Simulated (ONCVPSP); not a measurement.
# An ONCV potential for nickel, from input to tests

Aim: build the potential from the settings below, then test how well it stands in for the atom: other configurations, scattering, ghost states and the plane-wave cutoff that it needs.

The numbers are computed with ONCVPSP 4.0.1.1 (patched build) (PBE, scalar-relativistic, spin-unpolarised reference atom).

## 1. The atom and the settings

Typed settings, in words:

```json
{"element": "nickel (Ni, Z = 28)", "type": "optimised norm-conserving Vanderbilt (ONCV)", "frozen core": "[Ne]", "valence charge": "18", "reference configuration": "3s2 3p6 3d8 4s1 4p1", "partial waves": "3s+4s: rc 1.40 bohr, ncon 4, nbas 9, qcut 11.1 1/bohr, 2 projectors; 3p+4p: rc 1.50 bohr, ncon 5, nbas 8, qcut 10.9 1/bohr, 2 projectors; 3d: rc 1.05 bohr, ncon 3, nbas 8, qcut 13 1/bohr, 2 projectors, debl 2.6 Ha", "local potential": "polynomial inside 0.70 bohr (lpopt 5, dvloc0 0 Ha)", "core correction": "Teter function, fcfact 2, rcfact 1.2"}
```

The outer shells as boxes (Hund's rule for the drawing; the calculation is spin-unpolarised):

```
[Ne] core
3s [↑↓]
3p [↑↓][↑↓][↑↓]
3d [↑↓][↑↓][↑↓][↑ ][↑ ]
4s [↑ ]
4p [↑ ][  ][  ]
```

The nodes and maxima of the atom's own shells, from an earlier all-electron run, set the scale for the radii.

All-electron outer shells of the reference configuration (PBE, scalar-relativistic, ld1.x):

```tsv
shell	level (eV)	outermost node (bohr)	outermost maximum (bohr)
2s	-983.71	0.07	0.21
2p	-846.57	–	0.16
3s	-113.04	0.30	0.64
3p	-73.38	0.27	0.65
3d	-10.81	–	0.63
4s	-6.88	0.92	2.18
4p	-2.11	1.00	3.02
```

## 2. The generation run

Contents of Ni.dat:

```
# ATOM AND REFERENCE CONFIGURATION
# atsym  z   nc   nv     iexc    psfile
  Ni 28.00    3    5        4      upf
#
#   n    l    f
    1    0    2.00
    2    0    2.00
    2    1    6.00
    3    0    2.00
    3    1    6.00
    3    2    8.00
    4    0    1.00
    4    1    1.00
#
# PSEUDOPOTENTIAL AND OPTIMIZATION
# lmax
    2
#
#   l,   rc,      ep,       ncon, nbas, qcut
    0    1.40    0.00    4    9   11.10
    1    1.50    0.00    5    8   10.90
    2    1.05    0.00    3    8   13.00
#
# LOCAL POTENTIAL
# lloc, lpopt,  rc(5),   dvloc0
    4    5    0.70    0.00
#
# VANDERBILT-KLEINMAN-BYLANDER PROJECTORs
# l, nproj, debl
    0    2    0.50
    1    2    3.40
    2    2    2.60
#
# MODEL CORE CHARGE
# icmod, fcfact, rcfact
    3    2.00    1.20
#
# LOG DERIVATIVE ANALYSIS
# epsh1, epsh2, depsh
   -6.00    5.00    0.04
#
# OUTPUT GRID
# rlmax, drl
    6.00    0.01
#
# TEST CONFIGURATIONS
# ncnf
    4
# nvcnf
#   n    l    f
    5
    3    0    2.00
    3    1    6.00
    3    2    8.00
    4    0    2.00
    4    1    0.00
#
    5
    3    0    2.00
    3    1    6.00
    3    2    8.00
    4    0    1.00
    4    1    0.00
#
    5
    3    0    2.00
    3    1    6.00
    3    2    8.00
    4    0    0.00
    4    1    0.00
#
    5
    3    0    2.00
    3    1    6.00
    3    2    7.00
    4    0    2.00
    4    1    0.00
#
```

On the command line:

```
$ oncvpsp.x < Ni.dat > Ni.out
```

What the program wrote to Ni.out (without the consistency checks and plot data):

```text
ONCVPSP  (Optimized Norm-Conservinng Vanderbilt PSeudopotential)
scalar-relativistic version 4.0.1.1, modified

#   n    l    f        energy (Ha)
    1    0    2.00    -3.0186620E+02
    2    0    2.00    -3.6150870E+01
    2    1    6.00    -3.1110979E+01
    3    0    2.00    -4.1542889E+00
    3    1    6.00    -2.6966055E+00
    3    2    8.00    -3.9729886E-01
    4    0    1.00    -2.5293995E-01
    4    1    1.00    -7.7730036E-02

Reference configufation results
  iterations    32
  all-electron total energy (Ha)   -1.52036827D+03

Begin loop to  construct optimized pseudo wave functions
and semi-local pseudopoentials for all angular momenta

Calculating optimized projector #   1

 for l=   0

    Fraction of norm inside rc  0.975665
    Optimizing pswf for qcut=  11.09 a_B^-1,  ecut=  61.53 Ha
    Residual kinetic energy error=  5.89D-09 Ha

    Energy error per electron        Cutoff
         Ha          eV             Ha
         0.01000     0.27211       15.63
         0.00100     0.02721       31.78
         0.00010     0.00272       40.12
         0.00001     0.00027       46.45

Calculating optimized projector #   2

 for l=   0

    Fraction of norm inside rc  0.065748
    Optimizing pswf for qcut=  11.09 a_B^-1,  ecut=  61.53 Ha
    Residual kinetic energy error=  1.15D-08 Ha

    Energy error per electron        Cutoff
         Ha          eV             Ha
         0.01000     0.27211        8.75
         0.00100     0.02721       27.16
         0.00010     0.00272       38.05
         0.00001     0.00027       45.88

Calculating optimized projector #   1

 for l=   1

    Fraction of norm inside rc  0.970654
    Optimizing pswf for qcut=  10.91 a_B^-1,  ecut=  59.50 Ha
    Residual kinetic energy error=  6.99D-08 Ha

    Energy error per electron        Cutoff
         Ha          eV             Ha
         0.01000     0.27211       30.67
         0.00100     0.02721       38.57
         0.00010     0.00272       45.32
         0.00001     0.00027       50.70

Calculating optimized projector #   2

 for l=   1

    Fraction of norm inside rc  0.026422
    Optimizing pswf for qcut=  10.91 a_B^-1,  ecut=  59.50 Ha
    Residual kinetic energy error=  1.38D-08 Ha

    Energy error per electron        Cutoff
         Ha          eV             Ha
         0.01000     0.27211       18.36
         0.00100     0.02721       28.37
         0.00010     0.00272       37.10
         0.00001     0.00027       44.62

   Wellstate for l =  2  n =  5
     eigenvalue =   2.2027
     asymptotic potential =   2.7027
     half-point radius =  3.2794

Calculating optimized projector #   1

 for l=   2

    Fraction of norm inside rc  0.639868
    Optimizing pswf for qcut=  12.99 a_B^-1,  ecut=  84.37 Ha
    Residual kinetic energy error=  3.97D-05 Ha

    Energy error per electron        Cutoff
         Ha          eV             Ha
         0.01000     0.27211       61.30
         0.00100     0.02721       71.77
         0.00010     0.00272       80.29
         0.00001     0.00027      229.21

Calculating optimized projector #   2

 for l=   2

    Fraction of norm inside rc  0.057538
    Optimizing pswf for qcut=  12.99 a_B^-1,  ecut=  84.37 Ha
    Residual kinetic energy error=  3.57D-05 Ha

    Energy error per electron        Cutoff
         Ha          eV             Ha
         0.01000     0.27211       56.50
         0.00100     0.02721       69.86
         0.00010     0.00272       79.89
         0.00001     0.00027      112.93

Construct Vanderbilt / Kleinmman-Bylander projectors

B matrix Hermiticity error, ll=   0
   1   2    4.3082E-04

  Orthonormal projector coefficients  1.9493E+01  2.7836E+00

B matrix Hermiticity error, ll=   1
   1   2    1.6563E-04

  Orthonormal projector coefficients  1.4352E+01  2.9993E+00

B matrix Hermiticity error, ll=   2
   1   2   -2.8035E-04

  Orthonormal projector coefficients -7.6762E+00 -3.2331E+00

Model core correction analysis
  based on d2Exc/dn_idn_j

d2excae - all-electron derivatives

   -4.359451D-02   -4.041949D-02   -2.950941D-02   -2.103076D-03
   -7.910652D-04
   -4.041969D-02   -3.878450D-02   -2.913625D-02   -2.522538D-03
   -8.952262D-04
   -2.950981D-02   -2.913648D-02   -2.695352D-02   -7.143957D-03
   -2.880580D-03
   -2.102809D-03   -2.522042D-03   -7.142532D-03   -3.386473D-02
   -2.527179D-02
   -7.910375D-04   -8.951235D-04   -2.879186D-03   -2.526406D-02
   -3.002666D-02

d2excps - pseudofunction derivatives with no core correction

   -5.279731D-02   -4.118488D-02   -3.138620D-02   -2.887540D-03
   -8.959937D-04
   -4.118650D-02   -3.946034D-02   -3.201400D-02   -2.577967D-03
   -9.274867D-04
   -3.138692D-02   -3.201416D-02   -2.871218D-02   -7.165269D-03
   -2.939280D-03
   -2.887580D-03   -2.577469D-03   -7.163847D-03   -3.391789D-02
   -2.527726D-02
   -8.960195D-04   -9.273840D-04   -2.937889D-03   -2.526952D-02
   -3.002920D-02

rms 2nd derivative error    2.138183E-03

rmatch, rhocmatch    0.3712   62.9215

Teter function model core charge with specified parameters

d2excps - pseudofunction derivatives with core correction

   -4.351259D-02   -3.952119D-02   -3.114563D-02   -2.260731D-03
   -8.370127D-04
   -3.952126D-02   -3.868799D-02   -3.166393D-02   -2.468708D-03
   -9.019180D-04
   -3.114583D-02   -3.166410D-02   -2.843780D-02   -7.152186D-03
   -2.928722D-03
   -2.260464D-03   -2.468206D-03   -7.150763D-03   -3.387555D-02
   -2.527338D-02
   -8.369829D-04   -9.018148D-04   -2.927330D-03   -2.526564D-02
   -3.002835D-02

rms 2nd derivative error    9.387183E-04

Pseudoatom total energy -168.793258

Diagnostic tests using Vanderbilt-Kleinman-Bylander pseudopotentials
  1 or more projectors used as specified by nproj input data

   l    rcore       rmatch      e in        delta e   norm test  slope test

   0   1.4009017   1.4434361  -4.1542889   0.0000060   1.0002242   1.0001979
   0   1.4009017   1.4434361  -0.2529399   0.0000037   1.0000315   1.0000240

   1   1.5051626   1.5508626  -2.6966055   0.0000304   1.0001527   1.0001513
   1   1.5051626   1.5508626  -0.0777300   0.0000035   1.0000543   1.0000324

   2   1.0512465   1.0831647  -0.3972989  -0.0000900   1.0000991   0.9999849
   2   1.0512465   1.0831647   2.2027012   0.0000005   1.0003943   1.0003943

 Testing for bound ghosts
   n   l    E NL Schr. Eq   E Basis Diag.   E Cutoff

   1   0       -4.154283       -4.154282    178.94
   2   0       -0.252936       -0.169139    178.94

   2   1       -2.696575       -2.696572    134.52
   3   1       -0.077727        0.065508    134.52

   3   2       -0.397389       -0.383021    311.50

 Testing for highly-localized positive-energy ghosts
       l    <radius>/rc     E Basis Diag.   E Cutoff

Test configuration 0

   n   l     f        eae           eps        diff
   1   0  2.0000 -301.86620014
   2   0  2.0000  -36.15087028
   2   1  6.0000  -31.11097911
   3   0  2.0000   -4.15428891   -4.15428288    6.02D-06
   3   1  6.0000   -2.69660547   -2.69657512    3.04D-05
   3   2  8.0000   -0.39729886   -0.39738890   -9.00D-05
   4   0  1.0000   -0.25293995   -0.25293622    3.73D-06
   4   1  1.0000   -0.07773004   -0.07772655    3.48D-06

    Total energies and differences
      AE_ref= -1.52036827D+03  AE_tst= -1.52036827D+03  dif=  0.00D+00
      PS_ref= -1.68793258D+02  PS_tst= -1.68793258D+02  dif=  2.42D-12
      PSP excitation error= -2.42D-12

Test configuration 1

   n   l     f        eae           eps        diff
   1   0  2.0000 -301.79302479
   2   0  2.0000  -36.08165790
   2   1  6.0000  -31.04152425
   3   0  2.0000   -4.08135507   -4.08123636    1.19D-04
   3   1  6.0000   -2.62346029   -2.62340216    5.81D-05
   3   2  8.0000   -0.32611809   -0.32615454   -3.65D-05
   4   0  2.0000   -0.20737762   -0.20738453   -6.91D-06

    Total energies and differences
      AE_ref= -1.52036827D+03  AE_tst= -1.52053716D+03  dif= -1.69D-01
      PS_ref= -1.68793258D+02  PS_tst= -1.68962504D+02  dif= -1.69D-01
      PSP excitation error=  3.49D-04

Test configuration 2

   n   l     f        eae           eps        diff
   1   0  2.0000 -302.12970706
   2   0  2.0000  -36.41105929
   2   1  6.0000  -31.37153017
   3   0  2.0000   -4.41610021   -4.41593132    1.69D-04
   3   1  6.0000   -2.95872329   -2.95861147    1.12D-04
   3   2  8.0000   -0.65871516   -0.65885652   -1.41D-04
   4   0  1.0000   -0.48450941   -0.48448305    2.64D-05

    Total energies and differences
      AE_ref= -1.52036827D+03  AE_tst= -1.52019455D+03  dif=  1.74D-01
      PS_ref= -1.68793258D+02  PS_tst= -1.68619533D+02  dif=  1.74D-01
      PSP excitation error= -1.02D-05

Test configuration 3

   n   l     f        eae           eps        diff
   1   0  2.0000 -302.52322818
   2   0  2.0000  -36.79354193
   2   1  6.0000  -31.75492161
   3   0  2.0000   -4.80484065   -4.80476964    7.10D-05
   3   1  6.0000   -3.34774717   -3.34760891    1.38D-04
   3   2  8.0000   -1.04241554   -1.04278404   -3.69D-04

    Total energies and differences
      AE_ref= -1.52036827D+03  AE_tst= -1.51955692D+03  dif=  8.11D-01
      PS_ref= -1.68793258D+02  PS_tst= -1.67981897D+02  dif=  8.11D-01
      PSP excitation error= -1.56D-05

Test configuration 4

psatom: WARNING lschvkbb convergence error n,l,iter=   3   2  44
ea(ii),et,emin,emax -7.775046E-01 -7.880544E-01 -7.881845E-01 -7.880544E-01
run_config: WARNING for fully non-local PS atom, stg. 1
 WARNING no output for configuration 5
```

It took 4.2 s on 1 thread of Neoverse-V2, shared host.

Partial waves on a coarse radial grid (AE all-electron, PS pseudo):

```csv
r (bohr),3p AE,3p PS
0.075,-0.4833,0.0445
0.150,-0.6190,0.1700
0.225,-0.2926,0.3555
0.300,0.1832,0.5717
0.375,0.6150,0.7865
0.450,0.9309,0.9718
0.525,1.1221,1.1075
0.600,1.2091,1.1848
0.675,1.2181,1.2038
0.750,1.1749,1.1734
0.825,1.0998,1.1065
0.900,1.0078,1.0168
0.975,0.9089,0.9165
1.050,0.8101,0.8149
1.125,0.7153,0.7177
1.200,0.6271,0.6280
1.275,0.5467,0.5468
1.350,0.4743,0.4742
1.425,0.4099,0.4098
1.500,0.3532,0.3531
1.575,0.3035,0.3034
1.650,0.2602,0.2601
1.725,0.2226,0.2226
1.800,0.1902,0.1902
1.875,0.1623,0.1622
1.950,0.1383,0.1383
```

Densities times 4π (e/bohr³); a dash where the program caps the true core:

```csv
r (bohr),pseudo valence,true core,model core
0.075,18.39,–,115
0.225,36.65,–,55
0.375,62.57,59.33,11.09
0.525,65.61,4.594,0.6003
0.675,45.62,0.3328,0.0001773
0.825,25.11,0.02383,0.0006323
0.975,12.89,0.001719,0.00012
1.125,6.721,0.0001263,8.333e-07
1.275,3.618,9.468e-06,4.382e-06
1.425,2.052,7.15e-07,0
1.575,1.239,7.104e-08,0
1.725,0.7962,0,0
1.875,0.5427,0,0
```

## 3. The configuration tests of the same run

1 test gave no usable energy difference (3s2 3p6 3d7 4s2 4p0).

The tests as a table, with energies relative to 3s2 3p6 3d8 4s1 4p1.

```tsv
valence configuration	charge	ΔE all-electron (eV)	error AE − PS (meV)
3s2 3p6 3d8 4s2 4p0	0	-4.596	+9.5
3s2 3p6 3d8 4s1 4p0	+1	4.727	-0.3
3s2 3p6 3d8 4s0 4p0	+2	22.078	-0.4
```

## 4. Scattering by logarithmic derivatives

Taken from the files of the generation run. The phase is arctan(r·R′/R) of the radial function R, unwrapped, with energies in Ha. A pole is an energy at which the radial function vanishes at the test radius. The pseudo phase is shifted by a multiple of π to meet the all-electron one at the reference energy. Levels narrower than the energy grid can be missing from the poles. The last column is the largest difference on the grid between −0.5 and +0.5 Ha.

| channel | radius (bohr) | reference (Ha) | poles AE | poles PS | window around the reference with phases within 0.05 rad (Ha) | largest difference near zero (rad) |
| --- | --- | --- | --- | --- | --- | --- |
| s | 1.42 | -0.25 | -3.86 | -3.86 | the whole range | 0.000 |
| p | 1.52 | -0.08 | -2.44 | -2.44 | the whole range | 0.000 |
| d | 1.06 | -0.40 | 1.51 | 1.51 | the whole range | 0.000 |

Phases (rad) along the scan:

```csv
E (Ha),s AE,s PS,d AE,d PS
-5.96,1.190,1.190,1.171,1.171
-5.40,1.086,1.086,1.137,1.137
-4.84,0.714,0.714,1.093,1.093
-4.28,-1.154,-1.154,1.036,1.036
-3.72,-1.627,-1.627,0.956,0.956
-3.16,-1.759,-1.759,0.838,0.838
-2.60,-1.842,-1.843,0.648,0.647
-2.04,-1.920,-1.920,0.322,0.322
-1.48,-2.011,-2.011,-0.191,-0.191
-0.92,-2.137,-2.137,-0.730,-0.730
-0.36,-2.333,-2.333,-1.091,-1.091
0.20,-2.670,-2.670,-1.306,-1.306
0.76,-3.199,-3.199,-1.444,-1.444
1.32,-3.736,-3.737,-1.542,-1.542
1.88,-4.082,-4.083,-1.621,-1.621
2.44,-4.281,-4.282,-1.691,-1.691
3.00,-4.402,-4.404,-1.758,-1.758
3.56,-4.484,-4.486,-1.829,-1.829
4.12,-4.542,-4.545,-1.913,-1.913
4.68,-4.587,-4.590,-2.018,-2.017
```

## 5. Plane-wave cutoff and ghosts

Read off the output, the cutoffs (Ha) at which the residual kinetic energy of the hardest occupied pseudo-wave falls to 1 and 0.1 mHa per electron: 72 Ha and 80 Ha.

The program's own ghost test: no bound ghost flagged; no localised positive-energy state flagged.

Cutoff (Ha) at which the first wave of each channel reaches a given error (Ha per electron):

```csv
error,s,p,d
1.0e-02,15.6,30.7,61.3
3.2e-03,26.3,34.8,66.6
1.0e-03,31.8,38.6,71.8
3.2e-04,36.3,42.1,76.1
1.0e-04,40.1,45.3,80.3
3.2e-05,43.5,48.1,90.2
1.0e-05,46.4,50.7,229.2
```

## 6. Outcome

| quantity | value |
| --- | --- |
| cutoffs for 1 and 0.1 mHa per electron, occupied waves | 72 Ha and 80 Ha |
| bound ghosts | none found |
| GHOST(+) flags | none at low energy |
| largest test error (AE − PS) | +9.5 meV, for 3s2 3p6 3d8 4s2 4p0 (1 test unsolved) |
| largest phase difference near zero energy, channels read | 0.000 rad |
| rms error of d²Exc/dn², without and with the model core | 2.14 and 0.94 mHa |

**Reading.** By total energies transferability is good where solved: the largest error is 9.5 meV on 4.6 eV, for 3s2 3p6 3d8 4s2 4p0. Of the tests 1 gave no usable energy difference, which is a warning in itself. The potential is very hard: the looser tolerance needs 72 Ha. At the looser tolerance the 3d wave is the slowest; 3p needs 39 Ha. The program's ghost test flags no bound state. Near zero energy the phases of the channels with partial waves agree within 0.001 rad. All of this concerns the isolated atom, not yet a solid.
